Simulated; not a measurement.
# B2SO2: optical response, part 2 of 4

The task, for B2SO2: find the equilibrium cell, relax to small forces and stress and compute the optical spectrum.

DFT PBEsol, scalar-relativistic, plane waves, PAW. This is a trial structure built by rule; it need not be a known or stable form of this composition.

## 4. The relaxation

input.yaml

```yaml
crystal:
  lattice:
    - [2.5051292355, 0.0, 0.0]
    - [-1.2525646177, 2.1695055577, 0.0]
    - [0.0, 0.0, 7.9630971801]
  atoms:
    - { symbol: B, position: [0.6666666667, 0.3333333333, 0.764443926] }
    - { symbol: B, position: [0.3333333333, 0.6666666667, 0.235556074] }
    - { symbol: S, position: [0.0, 0.0, 0.0] }
    - { symbol: O, position: [0.3333333333, 0.6666666667, 0.6949995639] }
    - { symbol: O, position: [0.6666666667, 0.3333333333, 0.3050004361] }
basis:
  ecutwfc: 420
kpoints:
  mp_grid: { grid: [18, 18, 6] }
hamiltonian:
  xc: pbesol
scf:
  occupations: { method: gaussian, width: 0.1 }
output:
  forces: true
  stress: true
  eigenvalues: true
relax:
  adjacent_minimum: "off"
  f_tol: 0.005
  max_steps: 80
  cell: { stress_tol: 0.05 }
```

Output:

```text
Warning: RAYON_NUM_THREADS=1 ignored (pool sized by the plan → 1); use --threads N
Engine: dft, x86_64-unknown-linux-gnu
Pseudopotentials: kind: paw
Pseudopotential: B, paw, valence charge 3, recommended cutoff 420 eV (normal), B.paw
Pseudopotential: S, paw, valence charge 6, recommended cutoff 420 eV (normal), S.paw
Pseudopotential: O, paw, valence charge 6, recommended cutoff 420 eV (normal), O.paw
Functional definition: PBEsol
  exchange = pbesol_x
  correlation = pbesol_c
Crystal: 5 atoms, lattice volume = 43.279 Å³
Basis set: ecut = 420 eV, 849 PW (Γ), exchange–correlation on 36×36×108 points (8 copies of the dense FFT grid, shifted against one another)
Bands: 17, of which v1, the nominal top of the filled ones, is band 12 counted from 1 (11 counted from 0)
Symmetry: 12 space group operations
Space group: P-3m1 (ITA 164), of the structure as read, at distance tolerance 3.5e-5 Å
k-points: 202 of 1944
Non-local potential: B, projectors of the file, l = 0: 2, l = 1: 2, l = 2: 1
Non-local potential: S, projectors of the file, l = 0: 2, l = 1: 2, l = 2: 2
Non-local potential: O, projectors of the file, l = 0: 2, l = 1: 2, l = 2: 1
PAW form: soft (Blöchl's): semilocal exchange-correlation on the pseudo side does not see the compensation charge
PAW frozen core: B, regenerated for the run's functional, and the local potential with it (the file was generated under x = pbe(κ = 0.804, μ = 0.2195149727645171), c = pbe(β = 0.06672455060314922))
PAW frozen core: S, regenerated for the run's functional, and the local potential with it (the file was generated under x = pbe(κ = 0.804, μ = 0.2195149727645171), c = pbe(β = 0.06672455060314922))
PAW frozen core: O, regenerated for the run's functional, and the local potential with it (the file was generated under x = pbe(κ = 0.804, μ = 0.2195149727645171), c = pbe(β = 0.06672455060314922))
PAW one-centre angular grid: B, 110 points (default); XC on 64 Gauss nodes
PAW one-centre angular grid: S, 110 points (default); XC on 64 Gauss nodes
PAW one-centre angular grid: O, 110 points (default); XC on 64 Gauss nodes
Initial density: superposition of atomic densities (neutral atoms: chi_scale 0, normalization atom), corrected by the library's trained network
Initial wavefunctions: pseudopotential atomic-orbital guess
Functional: x = pbesol(κ = 0.804, μ = 0.12345679012345678), c = pbesol(β = 0.046)
SCF iter   1: F=—  HF=-2310.536004 eV  |F-HF|=—  |Δ(HF+E_count)|=         —  Δρ=2.52e-2  dr2=9.27e-1  ethr=1.77e-3  ⟨swp⟩=6.2  Hψ=20593  notcnv=0
preconditioner: auto → LDOS  [metal: Δε(μ)=0.034 eV  Ē_g=15.270 eV  σ=0.100 eV  W_gap=0.19  n_scr=6 (ndim 8)  ℏωp=27.7 eV  f_vac=0.059  D(μ)=0.69/eV (n_scr^D=4)  β→1.0]
SCF iter   2: F=—  HF=-2310.522070 eV  |F-HF|=—  |Δ(HF+E_count)|=   1.39e-2  Δρ=3.34e-2  dr2=8.44e-1  ethr=1.77e-3  ⟨swp⟩=3.0  Hψ=8647  notcnv=0  defer=148
SCF iter   3: F=—  HF=-2310.338866 eV  |F-HF|=—  |Δ(HF+E_count)|=   1.83e-1  Δρ=2.70e-3  dr2=4.10e-3  ethr=1.77e-3  ⟨swp⟩=2.7  Hψ=7575  notcnv=0  defer=139
SCF iter   4: F=—  HF=-2310.338692 eV  |F-HF|=—  |Δ(HF+E_count)|=   1.73e-4  Δρ=8.10e-4  dr2=3.01e-4  ethr=1.71e-5  ⟨swp⟩=2.3  Hψ=5604  notcnv=0  defer=139
SCF iter   5: F=—  HF=-2310.338664 eV  |F-HF|=—  |Δ(HF+E_count)|=   2.88e-5  Δρ=2.34e-4  dr2=1.62e-5  ethr=1.25e-6  ⟨swp⟩=2.0  Hψ=5053  notcnv=0  defer=139
SCF iter   6: F=—  HF=-2310.338734 eV  |F-HF|=—  |Δ(HF+E_count)|=   7.00e-5  Δρ=5.40e-5  dr2=1.82e-6  ethr=6.76e-8  ⟨swp⟩=2.0  Hψ=5191  notcnv=0  defer=139
SCF iter   7: F=-2310.338733 eV  HF=-2310.338733 eV  |F-HF|=1.42e-8  |Δ(HF+E_count)|=   2.98e-7  Δρ=1.14e-5  dr2=4.08e-8  ethr=4.17e-10  ⟨swp⟩=7.1  Hψ=19726  notcnv=0
SCF 1 converged in 7 iterations: F = -2310.338733 eV  dr2 = 4.08e-8
relax step   1: F+E_penalty+E_count = -2310.33873331 eV  Δ(F+E_penalty+E_count) = +0.000e0 eV  max|allowed force component| = 1.453e-1 eV/Å  Δτ_max = 0.0000 Å  P = +0.755 GPa  Ω = 43.279 Å³  (7 SCF iters, dr2 threshold 1.00e-7 eV, accepted)
Crystal: 5 atoms, lattice volume = 43.790 Å³
Basis set: ecut = 420 eV, 861 PW (Γ), exchange–correlation on 36×36×108 points (8 copies of the dense FFT grid, shifted against one another)
Initial density: handed on by an earlier stage of this run
Initial wavefunctions: those handed on with the density
iter 1 solved again at ethr=3.33e-5 eV; its pass at ethr=3.10e-3 eV (dr2=8.00e-3 eV) is discarded
SCF iter   1: F=—  HF=-2310.341936 eV  |F-HF|=—  |Δ(HF+E_count)|=         —  Δρ=6.99e-3  dr2=8.23e-3  ethr=3.33e-5  ⟨swp⟩=1.1  Hψ=23137  notcnv=0
preconditioner: auto → LDOS  [metal: Δε(μ)=0.092 eV  Ē_g=15.467 eV  σ=0.100 eV  W_gap=0.49  n_scr=6 (ndim 8)  ℏωp=27.5 eV  f_vac=0.097  D(μ)=0.69/eV (n_scr^D=4)  β→1.0]
SCF iter   2: F=—  HF=-2310.342480 eV  |F-HF|=—  |Δ(HF+E_count)|=   5.43e-4  Δρ=3.37e-3  dr2=4.77e-3  ethr=3.33e-5  ⟨swp⟩=2.0  Hψ=5595  notcnv=0
SCF iter   3: F=—  HF=-2310.341359 eV  |F-HF|=—  |Δ(HF+E_count)|=   1.12e-3  Δρ=1.22e-3  dr2=4.29e-4  ethr=1.99e-5  ⟨swp⟩=2.0  Hψ=5189  notcnv=0
SCF iter   4: F=—  HF=-2310.341250 eV  |F-HF|=—  |Δ(HF+E_count)|=   1.09e-4  Δρ=1.31e-4  dr2=1.30e-5  ethr=1.79e-6  ⟨swp⟩=2.1  Hψ=5233  notcnv=0
SCF iter   5: F=-2310.341247 eV  HF=-2310.341247 eV  |F-HF|=5.05e-8  |Δ(HF+E_count)|=   3.48e-6  Δρ=2.09e-5  dr2=1.88e-7  ethr=2.08e-9  ⟨swp⟩=5.1  Hψ=18995  notcnv=0
SCF 2 converged in 5 iterations: F = -2310.341247 eV  dr2 = 1.88e-7
relax step   2: F+E_penalty+E_count = -2310.34124668 eV  Δ(F+E_penalty+E_count) = -2.513e-3 eV  max|allowed force component| = 2.105e-1 eV/Å  Δτ_max = 0.0361 Å  P = +0.500 GPa  Ω = 43.790 Å³  energy of the carried Pulay correction = -2.285e-3 eV  (5 SCF iters, dr2 threshold 5.00e-7 eV, accepted)
Crystal: 5 atoms, lattice volume = 44.172 Å³
iter 1 solved again at ethr=3.01e-5 eV; its pass at ethr=3.10e-3 eV (dr2=7.22e-3 eV) is discarded
SCF iter   1: F=—  HF=-2310.343566 eV  |F-HF|=—  |Δ(HF+E_count)|=         —  Δρ=4.78e-3  dr2=7.14e-3  ethr=3.01e-5  ⟨swp⟩=1.5  Hψ=22600  notcnv=0
preconditioner: auto → LDOS  [insulator: Δε(μ)=0.109 eV  Ē_g=15.392 eV  σ=0.100 eV  W_gap=0.55  n_scr=6 (ndim 8)  ℏωp=27.4 eV  f_vac=0.104  D(μ)=0.54/eV (n_scr^D=2)  ε∞_Penn≈4.2  β→1.0]
SCF iter   2: F=—  HF=-2310.343968 eV  |F-HF|=—  |Δ(HF+E_count)|=   4.02e-4  Δρ=2.54e-3  dr2=5.83e-3  ethr=2.97e-5  ⟨swp⟩=2.0  Hψ=5767  notcnv=0
SCF iter   3: F=—  HF=-2310.342658 eV  |F-HF|=—  |Δ(HF+E_count)|=   1.31e-3  Δρ=8.95e-4  dr2=2.59e-4  ethr=2.43e-5  ⟨swp⟩=2.1  Hψ=5313  notcnv=0
SCF iter   4: F=—  HF=-2310.342573 eV  |F-HF|=—  |Δ(HF+E_count)|=   8.55e-5  Δρ=1.99e-4  dr2=1.64e-5  ethr=1.08e-6  ⟨swp⟩=2.2  Hψ=5688  notcnv=0
SCF iter   5: F=-2310.342567 eV  HF=-2310.342567 eV  |F-HF|=6.17e-8  |Δ(HF+E_count)|=   5.16e-6  Δρ=2.28e-5  dr2=2.02e-7  ethr=2.08e-9  ⟨swp⟩=5.8  Hψ=19929  notcnv=0
SCF 3 converged in 5 iterations: F = -2310.342567 eV  dr2 = 2.02e-7
relax step   3: F+E_penalty+E_count = -2310.34256738 eV  Δ(F+E_penalty+E_count) = -1.321e-3 eV  max|allowed force component| = 4.929e-2 eV/Å  Δτ_max = 0.0286 Å  P = -0.269 GPa  Ω = 44.172 Å³  energy of the carried Pulay correction = -3.975e-3 eV  (5 SCF iters, dr2 threshold 5.00e-7 eV, accepted)
[... from here on, the SCF cycles and remarks between the steps are left out ...]
relax step   4: F+E_penalty+E_count = -2310.34379295 eV  Δ(F+E_penalty+E_count) = -1.226e-3 eV  max|allowed force component| = 3.583e-3 eV/Å  Δτ_max = 0.0110 Å  P = -0.093 GPa  Ω = 43.976 Å³  energy of the carried Pulay correction = -3.107e-3 eV  (5 SCF iters, dr2 threshold 5.00e-7 eV, accepted)
relax step   5: F+E_penalty+E_count = -2310.34400864 eV  Δ(F+E_penalty+E_count) = -2.157e-4 eV  max|allowed force component| = 1.610e-3 eV/Å  Δτ_max = 0.0009 Å  P = +0.033 GPa  Ω = 43.930 Å³  energy of the carried Pulay correction = -2.903e-3 eV  (4 SCF iters, dr2 threshold 4.84e-8 eV, accepted)
relax step   6: F+E_penalty+E_count = -2310.34727227 eV  Δ(F+E_penalty+E_count) = -3.264e-3 eV  max|allowed force component| = 1.774e-3 eV/Å  Δτ_max = 0.0000 Å  P = +0.169 GPa  Ω = 43.930 Å³  stress off target by 2.52e-1 GPa  SCF on the basis re-selected at this cell (its energy is not comparable with the rows above)  (6 SCF iters)
relax step   7: F+E_penalty+E_count = -2310.34621393 eV  Δ(F+E_penalty+E_count) = +1.058e-3 eV  max|allowed force component| = 1.831e-3 eV/Å  Δτ_max = 0.0127 Å  P = -0.014 GPa  Ω = 44.196 Å³  energy of the carried Pulay correction = -1.312e-3 eV  (5 SCF iters, dr2 threshold 1.59e-7 eV, accepted)
relax step   8: F+E_penalty+E_count = -2310.34541059 eV  Δ(F+E_penalty+E_count) = +8.033e-4 eV  max|allowed force component| = 9.670e-4 eV/Å  Δτ_max = 0.0092 Å  P = -0.019 GPa  Ω = 44.365 Å³  energy of the carried Pulay correction = -2.175e-3 eV  (6 SCF iters, dr2 threshold 1.39e-8 eV, accepted)
relax step   9: F+E_penalty+E_count = -2310.34771713 eV  Δ(F+E_penalty+E_count) = -2.307e-3 eV  max|allowed force component| = 9.960e-4 eV/Å  Δτ_max = 0.0000 Å  P = +0.022 GPa  Ω = 44.365 Å³  stress off target by 1.22e-1 GPa  SCF on the basis re-selected at this cell (its energy is not comparable with the rows above)  (6 SCF iters)
relax step  10: F+E_penalty+E_count = -2310.34684072 eV  Δ(F+E_penalty+E_count) = +8.764e-4 eV  max|allowed force component| = 1.050e-3 eV/Å  Δτ_max = 0.0105 Å  P = +0.015 GPa  Ω = 44.563 Å³  energy of the carried Pulay correction = -9.916e-4 eV  (6 SCF iters, dr2 threshold 3.74e-8 eV, accepted)
relax step  11: F+E_penalty+E_count = -2310.34626895 eV  Δ(F+E_penalty+E_count) = +5.718e-4 eV  max|allowed force component| = 1.027e-3 eV/Å  Δτ_max = 0.0062 Å  P = +0.009 GPa  Ω = 44.679 Å³  energy of the carried Pulay correction = -1.582e-3 eV  (6 SCF iters, accepted)
relax step  12: F+E_penalty+E_count = -2310.34798533 eV  Δ(F+E_penalty+E_count) = -1.716e-3 eV  max|allowed force component| = 8.184e-4 eV/Å  Δτ_max = 0.0000 Å  P = +0.028 GPa  Ω = 44.679 Å³  stress off target by 8.25e-2 GPa  SCF on the basis re-selected at this cell (its energy is not comparable with the rows above)  (6 SCF iters)
relax step  13: F+E_penalty+E_count = -2310.34705469 eV  Δ(F+E_penalty+E_count) = +9.306e-4 eV  max|allowed force component| = 1.422e-3 eV/Å  Δτ_max = 0.0103 Å  P = -0.017 GPa  Ω = 44.879 Å³  energy of the carried Pulay correction = -9.705e-4 eV  (6 SCF iters, dr2 threshold 1.70e-8 eV, accepted)
iter 1 solved again at ethr=1.44e-7 eV; its pass at ethr=3.10e-3 eV (dr2=3.46e-5 eV) is discarded
SCF iter   1: F=—  HF=-2310.347981 eV  |F-HF|=—  |Δ(HF+E_count)|=         —  Δρ=8.94e-5  dr2=2.02e-7  ethr=1.44e-7  ⟨swp⟩=3.8  Hψ=30895  notcnv=0
preconditioner: auto → LDOS  [insulator: Δε(μ)=0.115 eV  Ē_g=15.373 eV  σ=0.100 eV  W_gap=0.58  n_scr=6 (ndim 8)  ℏωp=27.2 eV  f_vac=0.117  D(μ)=0.54/eV (n_scr^D=2)  ε∞_Penn≈4.1  β→1.0]
SCF iter   2: F=—  HF=-2310.348030 eV  |F-HF|=—  |Δ(HF+E_count)|=   4.89e-5  Δρ=2.12e-5  dr2=1.31e-7  ethr=8.41e-10  ⟨swp⟩=2.4  Hψ=6105  notcnv=0
SCF iter   3: F=—  HF=-2310.348030 eV  |F-HF|=—  |Δ(HF+E_count)|=   7.10e-8  Δρ=1.22e-5  dr2=4.57e-8  ethr=5.45e-10  ⟨swp⟩=2.0  Hψ=5777  notcnv=0
SCF iter   4: F=—  HF=-2310.348030 eV  |F-HF|=—  |Δ(HF+E_count)|=   3.22e-8  Δρ=4.52e-6  dr2=5.92e-9  ethr=1.91e-10  ⟨swp⟩=2.6  Hψ=5409  notcnv=0
SCF iter   5: F=—  HF=-2310.348030 eV  |F-HF|=—  |Δ(HF+E_count)|=   3.38e-9  Δρ=8.37e-7  dr2=2.28e-10  ethr=2.46e-11  ⟨swp⟩=2.2  Hψ=5532  notcnv=0
SCF iter   6: F=-2310.348030 eV  HF=-2310.348030 eV  |F-HF|=1.82e-12  |Δ(HF+E_count)|=  1.90e-10  Δρ=6.16e-8  dr2=1.38e-12  ethr=1.00e-12  ⟨swp⟩=5.8  Hψ=15259  notcnv=0
SCF 14 converged in 6 iterations: F = -2310.348030 eV  dr2 = 1.38e-12
relax step  14: F+E_penalty+E_count = -2310.34803032 eV  Δ(F+E_penalty+E_count) = -9.756e-4 eV  max|allowed force component| = 1.578e-3 eV/Å  Δτ_max = 0.0000 Å  P = +0.019 GPa  Ω = 44.879 Å³  stress off target by 4.30e-2 GPa  SCF on the basis re-selected at this cell (its energy is not comparable with the rows above)  (6 SCF iters)
basis re-selected at this cell: Δ(F+E_penalty+E_count) = -9.756e-4 eV, ΔP = +0.036 GPa vs the last step (what re-selecting the basis moved, of the pressure what is left beyond the Pulay correction that the steps carried, after the strain that the cell walked since its last selection, with what the two solves' SCF thresholds leave and, on support functions, any second-order correction that the steps lacked; it is no measure of the basis error at this ecutwfc). This SCF's stress stands 4.30e-2 GPa from its target on what of the cell is left free (relax.cell.stress_tol is 5.00e-2 GPa) and its largest allowed force component is 1.58e-3 eV/Å (relax.f_tol is 5.00e-3 eV/Å): within both
SCF converged after 6 iterations
Free energy (F): -2310.348030 eV
Harris-Foulkes:  -2310.348030 eV  (|F-HF|=1.82e-12)
Internal energy: -2310.345349 eV  (E = F + TS)
E sigma→0 (E₀):  -2310.346690 eV
Entropy (-TS):   -0.002682 eV (-0.536 meV/atom)
Fermi energy:    11.215338 eV
--- Per-component energies (eV) ---
  E_band       = -6.700338
  E_kinetic    = 557.403937
  E_local      = -1059.061014  (includes V_loc(G=0)·N_el)
  E_nonlocal   = 147.618528
  E_hartree    = 390.528662
  E_xc         = -306.440148
  E_vxc        = -351.620819  (∫ρ·V_xc dr)
  E_paw        = -1039.889856  (= ΣΔE_a)
  E_vpaw       = -82.103211  (= ΣTr[D̂ρ^β])
  E_aug_tail   = 0.004939  (compensation charges beyond the density's cutoff)
  E_ewald      = -1000.672344
  E_core_change = 0.161947  (= ΣΔE_core)
  E_smearing   = -0.002682  (= −TS)
  E_closure    = 0.000000  (closes the sum)
  Σ components = -2310.348030   (vs F -2310.348030, Δ=0.00e0)
--- Forces (eV/Å), atoms counted from 1 ---
  atom   1  B     -0.00000000     0.00000000    -0.00123326
  atom   2  B      0.00000000    -0.00000000     0.00123326
  atom   3  S      0.00000000    -0.00000000     0.00000000
  atom   4  O     -0.00000000    -0.00000000     0.00157829
  atom   5  O     -0.00000000     0.00000000    -0.00157829
  max |Σ_I F_I| component: 1.85e-17 eV/Å
--- Stress (GPa, compression-positive) ---
        0.007120       0.000000       0.000000
        0.000000       0.007120       0.000000
        0.000000       0.000000       0.043045
  P = ⅓ Tr σ = 0.0191 GPa (0.191 kbar)
--- Band table (eV; the first three rows and the last of 202) ---
  k-point 0: bands = ["-14.6994", "-14.6049", "-7.9582", "-1.2413", "1.7686", "3.9079", "3.9079", "3.9141", "3.9141", "5.6840", "11.3288", "14.5985", "14.5985", "14.8013", "15.1840", "16.5035", "16.5035"]
  k-point 1: bands = ["-14.6945", "-14.6100", "-7.9557", "-1.2776", "1.8687", "3.9078", "3.9078", "3.9137", "3.9137", "5.5603", "11.4733", "14.5987", "14.5987", "14.6330", "15.2572", "16.5019", "16.5019"]
  k-point 2: bands = ["-14.6823", "-14.6228", "-7.9509", "-1.3468", "2.0785", "3.9090", "3.9090", "3.9123", "3.9123", "5.3040", "11.7820", "14.3360", "14.5992", "14.5992", "15.3360", "16.4986", "16.4986"]
  k-point 201: bands = ["-12.0152", "-12.0152", "-2.4388", "-1.6315", "-1.6017", "-1.6017", "0.3757", "2.5563", "2.5563", "4.2989", "4.2989", "7.7489", "11.0019", "11.0019", "16.2889", "18.5495", "18.5495"]
--- Relaxed structure (10 steps of the walk, 10 accepted, 4 SCFs on fresh bases) ---
  F+E_penalty+E_count = -2310.34803032 eV   max|allowed force component| = 1.578e-3 eV/Å   (the final SCF, on the basis selected at the relaxed cell)
  cell:  # Å, volume = 44.8787 Å³
    - [2.514856877947047, -2.8979662232914675e-11, 2.1620565988930666e-32]
    - [-1.2574284389484265, 2.177929943198654, -9.01490939675442e-32]
    - [6.872566317565329e-32, -2.912104371849716e-31, 8.19375123474286]
  atoms:
    - { symbol: B, position: [0.6666666666666665, 0.33333333333333326, 0.7753576293051178] }
    - { symbol: B, position: [0.3333333333333333, 0.6666666666666665, 0.22464237069488222] }
    - { symbol: S, position: [1.072582432283649e-32, -3.8468195635148136e-34, 3.3766025039647766e-19] }
    - { symbol: O, position: [0.3333333333333333, 0.6666666666666665, 0.7068467359383593] }
    - { symbol: O, position: [0.6666666666666665, 0.33333333333333326, 0.29315326406164055] }
```

Run time: 68 s. Hardware: 1 thread of an x86-64 CPU, shared host; peak memory 0.48 GiB.

The steps of the relaxation:

| step | E - E(step 1) (eV/cell) | largest force component (eV/Å) | pressure (GPa) | volume (Å³) |
| --- | --- | --- | --- | --- |
| 1 | 0.0000 | 0.1453 | 0.76 | 43.28 |
| 2 | -0.0025 | 0.2105 | 0.50 | 43.79 |
| 3 | -0.0038 | 0.0493 | -0.27 | 44.17 |
| 4 | -0.0051 | 0.0036 | -0.09 | 43.98 |
| 5 | -0.0053 | 0.0016 | 0.03 | 43.93 |
| 6 | -0.0085 | 0.0018 | 0.17 | 43.93 |
| 7 | -0.0075 | 0.0018 | -0.01 | 44.20 |
| 8 | -0.0067 | 0.0010 | -0.02 | 44.36 |
| 9 | -0.0090 | 0.0010 | 0.02 | 44.36 |
| 10 | -0.0081 | 0.0011 | 0.01 | 44.56 |
| 11 | -0.0075 | 0.0010 | 0.01 | 44.68 |
| 12 | -0.0093 | 0.0008 | 0.03 | 44.68 |
| 13 | -0.0083 | 0.0014 | -0.02 | 44.88 |
| 14 | -0.0093 | 0.0016 | 0.02 | 44.88 |

Step 1 is the start. Steps 6, 9, 12, 14 each repeat the geometry before them on a plane-wave basis chosen anew, so the energy can jump there without any move. The walk judges its steps with a correction for the finite basis (Pulay term) that this column leaves out, so accepted steps can climb here and lower ones be refused.

|  | before | after | change |
| --- | --- | --- | --- |
| a (Å) | 2.505 | 2.515 | +0.4 % |
| b (Å) | 2.505 | 2.515 | +0.4 % |
| c (Å) | 7.963 | 8.194 | +2.9 % |
| volume (Å³/atom) | 8.66 | 8.98 | +3.7 % |
| shortest distance (Å) | 1.548 | 1.557 | +0.5 % |
| space group (0.01 Å) | P-3m1 | P-3m1 | same |

Forces and stress were held to the start's 12 operations: a distortion of lower symmetry was not tested.

It is a trial structure (swap of Y by B in Y2SO2), so another structure or a mixture of phases may lie lower.

(Part 2 of 4 ends here.)
